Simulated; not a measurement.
# Y2Zn: which structure is lowest

2 trial structures of Y2Zn are relaxed, then compared.

Program: an electronic-structure code. Level of theory: DFT PBE, scalar-relativistic, plane waves, PAW. These are calculated values, not measurements.

## Step 1: The structure to begin with

The structure is tetragonal, space group P4_2/nmc (No. 137). Conventional cell: a = 4.644 Å, b = 4.644 Å, c = 6.686 Å, α = 90.00°, β = 90.00°, γ = 90.00°. Y (site symmetry 2mm) is surrounded by 4 Zn at 2.69 to 3.06 Å. Zn (site symmetry -4m2) has 8 Y at 2.69 to 3.06 Å as nearest neighbours.

As a file:

```
CELL_PARAMETERS angstrom
4.64421 0.00000 0.00000
0.00000 4.64421 0.00000
0.00000 0.00000 6.68587
ATOMIC_POSITIONS crystal
Y 0.00000 0.50000 0.20300
Y 0.00000 0.50000 0.70300
Y 0.50000 0.00000 0.29700
Y 0.50000 0.00000 0.79700
Zn 0.00000 0.00000 0.00000
Zn 0.50000 0.50000 0.50000
```

This is candidate A: tetragonal zirconia type (P4_2/nmc, No. 137).

## Step 2: A first look at the start (candidate A)

input.yaml

```yaml
crystal:
  lattice:
    - [4.6442072094, 0.0, 0.0]
    - [0.0, 4.6442072094, 0.0]
    - [0.0, 0.0, 6.6858710055]
  atoms:
    - { symbol: "Y", position: [0.0, 0.5, 0.203] }
    - { symbol: "Y", position: [0.0, 0.5, 0.703] }
    - { symbol: "Y", position: [0.5, 0.0, 0.297] }
    - { symbol: "Y", position: [0.5, 0.0, 0.797] }
    - { symbol: Zn, position: [0.0, 0.0, 0.0] }
    - { symbol: Zn, position: [0.5, 0.5, 0.5] }
basis:
  ecutwfc: 420
kpoints:
  mp_grid: { grid: [4, 4, 4] }
hamiltonian:
  xc: pbe
scf:
  occupations: { method: gaussian, width: 0.1 }
  lower_state_search: "off"
output:
  forces: true
  stress: true
  eigenvalues: true
```

Command:

```
$ dft run input.yaml --threads 1 --pin off --max-ram 2560MiB --backend cpu --events-out ev --progress --plain --runs-dir out
```

The program printed (excerpt; [...] marks lines left out):

```text
[...]
SCF converged after 8 iterations
Free energy (F): -22031.842297 eV
[...]
E sigma→0 (E₀):  -22031.826781 eV
Entropy (-TS):   -0.031032 eV (-5.172 meV/atom)
Fermi energy:    10.849924 eV
[...]
--- Forces (eV/Å), atoms counted from 1 ---
  atom   1  Y      0.00000000     0.00000000     0.09051171
  atom   2  Y      0.00000000     0.00000000     0.09051171
  atom   3  Y      0.00000000     0.00000000    -0.09051171
  atom   4  Y      0.00000000     0.00000000    -0.09051171
  atom   5  Zn     0.00000000     0.00000000     0.00000000
  atom   6  Zn     0.00000000     0.00000000    -0.00000000
[...]
--- Stress (GPa, compression-positive) ---
       12.577004       0.000000       0.000000
        0.000000      12.577004       0.000000
        0.000000       0.000000      11.804706
  P = ⅓ Tr σ = 12.3196 GPa (123.196 kbar)
--- Band table (eV; the first three rows and the last of 18) ---
[...]
```

It took 7.7 s on 1 thread of Arm Neoverse V1, shared host; peak memory 0.4 GiB.

The probe gives pressure 12.3 GPa, largest force 0.09 eV/Å, gap on this mesh none (metal). With stress or forces this large, a rough relaxation on a coarse mesh goes ahead of the careful one.

## Step 3: Coarse relaxation (candidate A)

input.yaml, as its differences from that of step 2:

```diff
@@ -25 +25,6 @@
   eigenvalues: true
+relax:
+  adjacent_minimum: "off"
+  f_tol: 0.04
+  max_steps: 70
+  cell: { stress_tol: 0.4 }
```

Command:

```
$ dft run input.yaml --threads 1 --pin off --max-ram 2560MiB --backend cpu --events-out ev --progress --plain --runs-dir out
```

The program printed:

```text
Warning: RAYON_NUM_THREADS=1 ignored (pool sized by the plan → 1); use --threads N
Engine: dft, aarch64-unknown-linux-gnu
Pseudopotentials: kind: paw
Pseudopotential: Y, paw, valence charge 11, recommended cutoff 420 eV (normal), Y.paw
Pseudopotential: Zn, paw, valence charge 12, recommended cutoff 420 eV (normal), Zn.paw
Functional definition: PBE
  parameter kappa = 0.804
  parameter beta = 0.06672455060314922
  exchange = pbe_x(kappa = kappa, mu = beta*pi^2/3)
  correlation = pbe_c(beta = beta)
Crystal: 6 atoms, lattice volume = 144.205 Å³
Basis set: ecut = 420 eV, 2823 PW (Γ), exchange–correlation on 64×64×90 points (8 copies of the dense FFT grid, shifted against one another)
Bands: 41, of which v1, the nominal top of the filled ones, is band 34 counted from 1 (33 counted from 0)
Symmetry: 16 space group operations
Space group: P42/nmc (ITA 137), of the structure as read, at distance tolerance 5.2e-5 Å
k-points: 18 of 64
Non-local potential: Y, projectors of the file, l = 0: 3, l = 1: 2, l = 2: 2, l = 3: 1
Non-local potential: Zn, projectors of the file, l = 0: 2, l = 1: 2, l = 2: 3, l = 3: 1
PAW form: soft (Blöchl's): semilocal exchange-correlation on the pseudo side does not see the compensation charge
PAW one-centre angular grid: Y, 590 points (default); XC on 64 Gauss nodes
PAW one-centre angular grid: Zn, 590 points (default); XC on 64 Gauss nodes
Initial density: superposition of atomic densities (neutral atoms: chi_scale 0, normalization atom), corrected by the library's trained network
Initial wavefunctions: pseudopotential atomic-orbital guess
Functional: x = pbe(κ = 0.804, μ = 0.2195149727645171), c = pbe(β = 0.06672455060314922)
SCF iter   1: F=—  HF=-22031.841197 eV  |F-HF|=—  |Δ(HF+E_count)|=         —  Δρ=2.80e-3  dr2=7.92e-3  ethr=1.77e-3  ⟨swp⟩=5.9  Hψ=3046  notcnv=0
preconditioner: auto → Kerker (q_TF=auto, 2.407 Å⁻¹)  [metal: Δε(μ)=0.084 eV  Ē_g=13.246 eV  σ=0.100 eV  W_gap=0.38  n_scr=36 (ndim 8)  ℏωp=24.0 eV  f_vac=0.000  D(μ)=6.30/eV (n_scr^D=48)]
SCF iter   2: F=—  HF=-22031.842724 eV  |F-HF|=—  |Δ(HF+E_count)|=   1.53e-3  Δρ=1.49e-3  dr2=2.68e-3  ethr=1.16e-5  ⟨swp⟩=2.1  Hψ=1230  notcnv=0
SCF iter   3: F=—  HF=-22031.842438 eV  |F-HF|=—  |Δ(HF+E_count)|=   2.86e-4  Δρ=9.12e-4  dr2=1.30e-3  ethr=3.94e-6  ⟨swp⟩=2.0  Hψ=900  notcnv=0
SCF iter   4: F=—  HF=-22031.842356 eV  |F-HF|=—  |Δ(HF+E_count)|=   8.18e-5  Δρ=3.02e-4  dr2=1.52e-4  ethr=1.91e-6  ⟨swp⟩=2.1  Hψ=1077  notcnv=0
SCF iter   5: F=—  HF=-22031.842339 eV  |F-HF|=—  |Δ(HF+E_count)|=   1.70e-5  Δρ=1.33e-4  dr2=4.38e-5  ethr=2.23e-7  ⟨swp⟩=2.0  Hψ=900  notcnv=0
SCF iter   6: F=—  HF=-22031.842297 eV  |F-HF|=—  |Δ(HF+E_count)|=   4.28e-5  Δρ=2.54e-5  dr2=1.15e-6  ethr=6.45e-8  ⟨swp⟩=2.0  Hψ=859  notcnv=0
SCF iter   7: F=—  HF=-22031.842297 eV  |F-HF|=—  |Δ(HF+E_count)|=   2.94e-7  Δρ=1.57e-5  dr2=3.62e-7  ethr=1.68e-9  ⟨swp⟩=2.1  Hψ=1076  notcnv=0
SCF iter   8: F=-22031.842297 eV  HF=-22031.842297 eV  |F-HF|=1.71e-8  |Δ(HF+E_count)|=   6.77e-8  Δρ=3.72e-6  dr2=3.82e-8  ethr=1.47e-10  ⟨swp⟩=6.4  Hψ=2782  notcnv=0
SCF 1 converged in 8 iterations: F = -22031.842297 eV  dr2 = 3.82e-8
relax step   1: F+E_penalty+E_count = -22031.84229677 eV  Δ(F+E_penalty+E_count) = +0.000e0 eV  max|allowed force component| = 9.051e-2 eV/Å  Δτ_max = 0.0000 Å  P = +12.320 GPa  Ω = 144.205 Å³  (8 SCF iters, dr2 threshold 1.00e-7 eV, accepted)
Crystal: 6 atoms, lattice volume = 166.241 Å³
Basis set: ecut = 420 eV, 3259 PW (Γ), exchange–correlation on 64×64×90 points (8 copies of the dense FFT grid, shifted against one another)
Initial density: handed on by an earlier stage of this run
Initial wavefunctions: those handed on with the density
iter 1 solved again at ethr=4.81e-4 eV; its pass at ethr=3.10e-3 eV (dr2=3.27e-1 eV) is discarded
SCF iter   1: F=—  HF=-22032.870541 eV  |F-HF|=—  |Δ(HF+E_count)|=         —  Δρ=1.50e-2  dr2=3.28e-1  ethr=4.81e-4  ⟨swp⟩=1.0  Hψ=4174  notcnv=0
preconditioner: auto → Kerker (q_TF=auto, 2.351 Å⁻¹)  [metal: Δε(μ)=0.078 eV  Ē_g=6.298 eV  σ=0.100 eV  W_gap=0.39  n_scr=36 (ndim 8)  ℏωp=17.3 eV  f_vac=0.000  D(μ)=7.11/eV (n_scr^D=58)]
SCF iter   2: F=—  HF=-22032.797480 eV  |F-HF|=—  |Δ(HF+E_count)|=   7.31e-2  Δρ=3.58e-3  dr2=1.18e-2  ethr=4.81e-4  ⟨swp⟩=2.5  Hψ=1205  notcnv=0
SCF iter   3: F=—  HF=-22032.779555 eV  |F-HF|=—  |Δ(HF+E_count)|=   1.79e-2  Δρ=3.14e-3  dr2=2.01e-2  ethr=1.74e-5  ⟨swp⟩=3.3  Hψ=1299  notcnv=0
SCF iter   4: F=—  HF=-22032.774565 eV  |F-HF|=—  |Δ(HF+E_count)|=   4.99e-3  Δρ=1.07e-3  dr2=2.27e-3  ethr=1.74e-5  ⟨swp⟩=2.0  Hψ=1026  notcnv=0
SCF iter   5: F=—  HF=-22032.774551 eV  |F-HF|=—  |Δ(HF+E_count)|=   1.37e-5  Δρ=4.67e-4  dr2=4.14e-4  ethr=3.33e-6  ⟨swp⟩=2.0  Hψ=993  notcnv=0
SCF iter   6: F=—  HF=-22032.774666 eV  |F-HF|=—  |Δ(HF+E_count)|=   1.15e-4  Δρ=6.41e-5  dr2=7.15e-6  ethr=6.09e-7  ⟨swp⟩=2.0  Hψ=1043  notcnv=0
SCF iter   7: F=—  HF=-22032.774667 eV  |F-HF|=—  |Δ(HF+E_count)|=   6.31e-7  Δρ=2.50e-5  dr2=9.26e-7  ethr=1.05e-8  ⟨swp⟩=2.2  Hψ=1099  notcnv=0
SCF iter   8: F=-22032.774666 eV  HF=-22032.774667 eV  |F-HF|=3.12e-9  |Δ(HF+E_count)|=   2.66e-7  Δρ=2.71e-6  dr2=1.92e-8  ethr=8.82e-10  ⟨swp⟩=8.9  Hψ=3499  notcnv=0
SCF 2 converged in 8 iterations: F = -22032.774666 eV  dr2 = 1.92e-8
relax step   2: F+E_penalty+E_count = -22032.77466650 eV  Δ(F+E_penalty+E_count) = -9.324e-1 eV  max|allowed force component| = 3.318e-3 eV/Å  Δτ_max = 0.0215 Å  P = +2.352 GPa  Ω = 166.241 Å³  energy of the carried Pulay correction = -2.607e-3 eV  (8 SCF iters, dr2 threshold 6.00e-7 eV, accepted)
Crystal: 6 atoms, lattice volume = 172.513 Å³
Basis set: ecut = 420 eV, 3355 PW (Γ), exchange–correlation on 64×64×90 points (8 copies of the dense FFT grid, shifted against one another)
iter 1 solved again at ethr=2.84e-5 eV; its pass at ethr=3.10e-3 eV (dr2=1.93e-2 eV) is discarded
SCF iter   1: F=—  HF=-22032.833305 eV  |F-HF|=—  |Δ(HF+E_count)|=         —  Δρ=3.60e-3  dr2=1.92e-2  ethr=2.84e-5  ⟨swp⟩=1.3  Hψ=3933  notcnv=0
preconditioner: auto → Kerker (q_TF=auto, 2.336 Å⁻¹)  [metal: Δε(μ)=0.023 eV  Ē_g=5.884 eV  σ=0.100 eV  W_gap=0.13  n_scr=36 (ndim 8)  ℏωp=17.0 eV  f_vac=0.000  D(μ)=7.11/eV (n_scr^D=58)]
SCF iter   2: F=—  HF=-22032.829292 eV  |F-HF|=—  |Δ(HF+E_count)|=   4.01e-3  Δρ=8.88e-4  dr2=7.16e-4  ethr=2.82e-5  ⟨swp⟩=2.0  Hψ=985  notcnv=0
SCF iter   3: F=—  HF=-22032.828265 eV  |F-HF|=—  |Δ(HF+E_count)|=   1.03e-3  Δρ=7.67e-4  dr2=1.19e-3  ethr=1.05e-6  ⟨swp⟩=3.0  Hψ=1232  notcnv=0
SCF iter   4: F=—  HF=-22032.827977 eV  |F-HF|=—  |Δ(HF+E_count)|=   2.87e-4  Δρ=2.61e-4  dr2=1.36e-4  ethr=1.05e-6  ⟨swp⟩=2.0  Hψ=1040  notcnv=0
SCF iter   5: F=—  HF=-22032.828197 eV  |F-HF|=—  |Δ(HF+E_count)|=   2.19e-4  Δρ=1.09e-4  dr2=2.19e-5  ethr=1.99e-7  ⟨swp⟩=2.0  Hψ=1018  notcnv=0
SCF iter   6: F=-22032.828195 eV  HF=-22032.828195 eV  |F-HF|=1.05e-8  |Δ(HF+E_count)|=   1.44e-6  Δρ=1.52e-5  dr2=3.77e-7  ethr=8.82e-10  ⟨swp⟩=6.1  Hψ=3915  notcnv=0
SCF 3 converged in 6 iterations: F = -22032.828195 eV  dr2 = 3.77e-7
relax step   3: F+E_penalty+E_count = -22032.82819537 eV  Δ(F+E_penalty+E_count) = -5.353e-2 eV  max|allowed force component| = 5.758e-3 eV/Å  Δτ_max = 0.0093 Å  P = +0.467 GPa  Ω = 172.513 Å³  energy of the carried Pulay correction = -3.283e-3 eV  (6 SCF iters, dr2 threshold 6.00e-7 eV, accepted)
Crystal: 6 atoms, lattice volume = 174.187 Å³
Basis set: ecut = 420 eV, 3427 PW (Γ), exchange–correlation on 64×64×90 points (8 copies of the dense FFT grid, shifted against one another)
iter 1 solved again at ethr=2.01e-6 eV; its pass at ethr=3.10e-3 eV (dr2=1.37e-3 eV) is discarded
SCF iter   1: F=—  HF=-22032.830803 eV  |F-HF|=—  |Δ(HF+E_count)|=         —  Δρ=9.16e-4  dr2=1.30e-3  ethr=2.01e-6  ⟨swp⟩=2.1  Hψ=3451  notcnv=0
preconditioner: auto → Kerker (q_TF=auto, 2.332 Å⁻¹)  [metal: Δε(μ)=0.021 eV  Ē_g=5.789 eV  σ=0.100 eV  W_gap=0.12  n_scr=36 (ndim 8)  ℏωp=16.9 eV  f_vac=0.000  D(μ)=7.11/eV (n_scr^D=58)]
SCF iter   2: F=—  HF=-22032.830545 eV  |F-HF|=—  |Δ(HF+E_count)|=   2.59e-4  Δρ=2.46e-4  dr2=5.97e-5  ethr=1.92e-6  ⟨swp⟩=2.0  Hψ=960  notcnv=0
SCF iter   3: F=—  HF=-22032.830705 eV  |F-HF|=—  |Δ(HF+E_count)|=   1.60e-4  Δρ=2.09e-4  dr2=8.93e-5  ethr=8.78e-8  ⟨swp⟩=3.1  Hψ=1246  notcnv=0
SCF iter   4: F=—  HF=-22032.830685 eV  |F-HF|=—  |Δ(HF+E_count)|=   2.02e-5  Δρ=6.66e-5  dr2=8.27e-6  ethr=8.78e-8  ⟨swp⟩=2.0  Hψ=1047  notcnv=0
SCF iter   5: F=—  HF=-22032.830686 eV  |F-HF|=—  |Δ(HF+E_count)|=   9.96e-7  Δρ=2.64e-5  dr2=1.26e-6  ethr=1.22e-8  ⟨swp⟩=2.1  Hψ=1061  notcnv=0
SCF iter   6: F=-22032.830686 eV  HF=-22032.830686 eV  |F-HF|=4.77e-9  |Δ(HF+E_count)|=   1.36e-8  Δρ=3.80e-6  dr2=2.29e-8  ethr=8.82e-10  ⟨swp⟩=6.9  Hψ=3272  notcnv=0
SCF 4 converged in 6 iterations: F = -22032.830686 eV  dr2 = 2.29e-8
relax step   4: F+E_penalty+E_count = -22032.83068591 eV  Δ(F+E_penalty+E_count) = -2.491e-3 eV  max|allowed force component| = 6.034e-3 eV/Å  Δτ_max = 0.0039 Å  P = +0.020 GPa  Ω = 174.187 Å³  energy of the carried Pulay correction = -3.459e-3 eV  (6 SCF iters, dr2 threshold 6.00e-7 eV, accepted)
Basis set: ecut = 420 eV, 3427 PW (Γ), exchange–correlation on 72×72×96 points (8 copies of the dense FFT grid, shifted against one another)
Initial wavefunctions: pseudopotential atomic-orbital guess (no wavefunctions were taken with the density)
iter 1 solved again at ethr=2.81e-6 eV; its pass at ethr=3.10e-3 eV (dr2=1.91e-3 eV) is discarded
SCF iter   1: F=—  HF=-22032.828443 eV  |F-HF|=—  |Δ(HF+E_count)|=         —  Δρ=8.98e-4  dr2=3.76e-5  ethr=2.81e-6  ⟨swp⟩=2.7  Hψ=4638  notcnv=0
preconditioner: auto → Kerker (q_TF=auto, 2.332 Å⁻¹)  [metal: Δε(μ)=0.023 eV  Ē_g=5.764 eV  σ=0.100 eV  W_gap=0.13  n_scr=36 (ndim 8)  ℏωp=16.9 eV  f_vac=0.000  D(μ)=7.11/eV (n_scr^D=58)]
SCF iter   2: F=—  HF=-22032.834019 eV  |F-HF|=—  |Δ(HF+E_count)|=   5.58e-3  Δρ=4.56e-4  dr2=8.74e-6  ethr=5.53e-8  ⟨swp⟩=2.2  Hψ=947  notcnv=0
SCF iter   3: F=—  HF=-22032.835879 eV  |F-HF|=—  |Δ(HF+E_count)|=   1.86e-3  Δρ=7.88e-5  dr2=2.54e-6  ethr=1.29e-8  ⟨swp⟩=2.0  Hψ=1036  notcnv=0
SCF iter   4: F=—  HF=-22032.835910 eV  |F-HF|=—  |Δ(HF+E_count)|=   3.05e-5  Δρ=1.28e-5  dr2=9.31e-8  ethr=3.73e-9  ⟨swp⟩=2.0  Hψ=954  notcnv=0
SCF iter   5: F=—  HF=-22032.835911 eV  |F-HF|=—  |Δ(HF+E_count)|=   8.27e-7  Δρ=2.82e-6  dr2=1.70e-8  ethr=1.37e-10  ⟨swp⟩=2.2  Hψ=940  notcnv=0
SCF iter   6: F=-22032.835911 eV  HF=-22032.835911 eV  |F-HF|=6.69e-10  |Δ(HF+E_count)|=  2.91e-11  Δρ=9.01e-7  dr2=2.58e-9  ethr=5.65e-12  ⟨swp⟩=4.7  Hψ=2539  notcnv=0
SCF 5 converged in 6 iterations: F = -22032.835911 eV  dr2 = 2.58e-9
relax step   5: F+E_penalty+E_count = -22032.83591068 eV  Δ(F+E_penalty+E_count) = -5.225e-3 eV  max|allowed force component| = 6.198e-3 eV/Å  Δτ_max = 0.0000 Å  P = +0.058 GPa  Ω = 174.187 Å³  stress off target by 7.58e-2 GPa  SCF on the basis re-selected at this cell (its energy is not comparable with the rows above)  (6 SCF iters)
basis re-selected at this cell: Δ(F+E_penalty+E_count) = -5.225e-3 eV, ΔP = +0.038 GPa vs the last step (what re-selecting the basis moved, of the pressure what is left beyond the Pulay correction that the steps carried, after the strain that the cell walked since its last selection, with what the two solves' SCF thresholds leave and, on support functions, any second-order correction that the steps lacked; it is no measure of the basis error at this ecutwfc). The dense FFT grid was sized anew with the basis: this SCF ran on 36×36×48 points, the steps before it on 32×32×45, so part of this shift can come from that change (see relax.cell in the input reference). This SCF's stress stands 7.58e-2 GPa from its target on what of the cell is left free (relax.cell.stress_tol is 4.00e-1 GPa) and its largest allowed force component is 6.20e-3 eV/Å (relax.f_tol is 4.00e-2 eV/Å): within both
SCF converged after 6 iterations
Free energy (F): -22032.835911 eV
Harris-Foulkes:  -22032.835911 eV  (|F-HF|=6.69e-10)
Internal energy: -22032.800395 eV  (E = F + TS)
E sigma→0 (E₀):  -22032.818153 eV
Entropy (-TS):   -0.035515 eV (-5.919 meV/atom)
Fermi energy:    8.600157 eV
--- Per-component energies (eV) ---
  E_band       = -476.181788
  E_kinetic    = 1478.481379
  E_local      = -6511.678420  (includes V_loc(G=0)·N_el)
  E_nonlocal   = 1410.965259
  E_hartree    = 2513.606282
  E_xc         = -968.369765
  E_vxc        = -900.682875  (∫ρ·V_xc dr)
  E_paw        = -14941.521581  (= ΣΔE_a)
  E_vpaw       = -980.480019  (= ΣTr[D̂ρ^β])
  E_aug_tail   = -0.000708  (compensation charges beyond the density's cutoff)
  E_ewald      = -5014.282842
  E_smearing   = -0.035515  (= −TS)
  E_closure    = 0.000000  (closes the sum)
  Σ components = -22032.835911   (vs F -22032.835911, Δ=0.00e0)
--- Forces (eV/Å), atoms counted from 1 ---
  atom   1  Y      0.00000000     0.00000000    -0.00619838
  atom   2  Y      0.00000000     0.00000000    -0.00619838
  atom   3  Y      0.00000000     0.00000000     0.00619838
  atom   4  Y      0.00000000     0.00000000     0.00619838
  atom   5  Zn     0.00000000     0.00000000    -0.00000000
  atom   6  Zn     0.00000000     0.00000000    -0.00000000
  max |Σ_I F_I| component: 8.67e-18 eV/Å
--- Stress (GPa, compression-positive) ---
        0.048667       0.000000       0.000000
        0.000000       0.048667       0.000000
        0.000000       0.000000       0.075771
  P = ⅓ Tr σ = 0.0577 GPa (0.577 kbar)
--- Band table (eV; the first three rows and the last of 18) ---
  k-point 0: bands = ["-34.3293", "-34.3044", "-34.2830", "-34.2621", "-14.4734", "-14.4422", "-14.4422", "-14.4087", "-14.3938", "-14.3938", "-14.1753", "-14.1753", "-14.1561", "-14.1561", "-14.1381", "-14.1224", "1.6135", "1.6606", "1.6737", "1.6995", "1.6995", "1.7070", "1.7083", "1.7083", "1.7256", "1.7296", "2.6930", "4.4657", "6.1286", "7.5498", "7.6850", "7.6850", "8.0013", "8.5779", "8.7610", "8.9900", "9.2509", "9.2509", "9.3648", "10.4015", "10.7686"]
  k-point 1: bands = ["-34.3257", "-34.3081", "-34.2799", "-34.2652", "-14.4354", "-14.4354", "-14.4266", "-14.4009", "-14.4009", "-14.3669", "-14.1909", "-14.1727", "-14.1727", "-14.1632", "-14.1585", "-14.1585", "1.6217", "1.6549", "1.6786", "1.7002", "1.7002", "1.7021", "1.7071", "1.7071", "1.7270", "1.7299", "2.8929", "4.1046", "6.2691", "7.2290", "7.8697", "7.8697", "8.3683", "8.7274", "8.8349", "8.9910", "8.9910", "9.2578", "9.3062", "10.6649", "10.6649"]
  k-point 2: bands = ["-34.3169", "-34.3169", "-34.2726", "-34.2726", "-14.4213", "-14.4213", "-14.4153", "-14.4153", "-14.3112", "-14.3112", "-14.2652", "-14.2652", "-14.1684", "-14.1684", "-14.1625", "-14.1625", "1.6396", "1.6396", "1.6904", "1.6904", "1.7012", "1.7012", "1.7056", "1.7056", "1.7293", "1.7293", "3.4305", "3.4305", "6.6716", "6.6716", "8.3225", "8.3225", "8.4334", "8.4334", "8.8127", "8.8127", "9.0304", "9.0304", "10.3774", "10.3774", "11.0236"]
  k-point 17: bands = ["-34.2943", "-34.2943", "-34.2943", "-34.2943", "-14.4672", "-14.4672", "-14.4579", "-14.4579", "-14.2852", "-14.2852", "-14.2852", "-14.2852", "-14.1413", "-14.1413", "-14.1400", "-14.1400", "1.6490", "1.6490", "1.6545", "1.6545", "1.6545", "1.6545", "1.6908", "1.6908", "1.7364", "1.7364", "4.6775", "4.6775", "7.0580", "7.0580", "7.0580", "7.0580", "8.1467", "8.1467", "9.2103", "9.2103", "9.9426", "9.9426", "9.9426", "9.9426", "10.4637"]
--- Relaxed structure (4 steps of the walk, 4 accepted, 1 SCFs on fresh bases) ---
  F+E_penalty+E_count = -22032.83591068 eV   max|allowed force component| = 6.198e-3 eV/Å   (the final SCF, on the basis selected at the relaxed cell)
  cell:  # Å, volume = 174.1871 Å³
    - [4.94295560782387, 1.2792427000973144e-33, 0.0]
    - [1.2792427000973144e-33, 4.94295560782387, 0.0]
    - [0.0, 0.0, 7.129230075140386]
  atoms:
    - { symbol: Y, position: [2.2094123048276846e-34, 0.5, 0.19781351947973042] }
    - { symbol: Y, position: [-1.1024787861873096e-34, 0.5, 0.6978135194797304] }
    - { symbol: Y, position: [0.5, 5.399675700684475e-38, 0.3021864805202696] }
    - { symbol: Y, position: [0.5, -2.6998378503422373e-38, 0.8021864805202696] }
    - { symbol: Zn, position: [-2.7653089182131797e-34, -2.699837850342377e-38, -4.324351742527319e-20] }
    - { symbol: Zn, position: [0.5, 0.5, 0.5] }
```

It took 44 s on 1 thread of Arm Neoverse V1, shared host; peak memory 0.45 GiB.

Relaxation path:

```
step  E - E(step 1) (eV/cell)  largest force component (eV/Å)  pressure (GPa)  volume (Å³)
   1                   0.0000                          0.0905           12.32       144.21
   2                  -0.9324                          0.0033            2.35       166.24
   3                  -0.9859                          0.0058            0.47       172.51
   4                  -0.9884                          0.0060            0.02       174.19
   5                  -0.9936                          0.0062            0.06       174.19
```

Step 1 is the start. Step 5 repeats the geometry before it on a plane-wave basis chosen anew for that cell, so its energy need not be comparable with the rows above.

|  | before | after | change |
| --- | --- | --- | --- |
| a (Å) | 4.644 | 4.943 | +6.4 % |
| b (Å) | 4.644 | 4.943 | +6.4 % |
| c (Å) | 6.686 | 7.129 | +6.6 % |
| volume (Å³/atom) | 24.03 | 29.03 | +20.8 % |
| shortest distance (Å) | 2.690 | 2.846 | +5.8 % |
| space group (0.01 Å) | P4_2/nmc | P4_2/nmc | same |

The run keeps the 16 symmetry operations of the start, so it could not have lowered the symmetry.

[end of part 1 of 3]
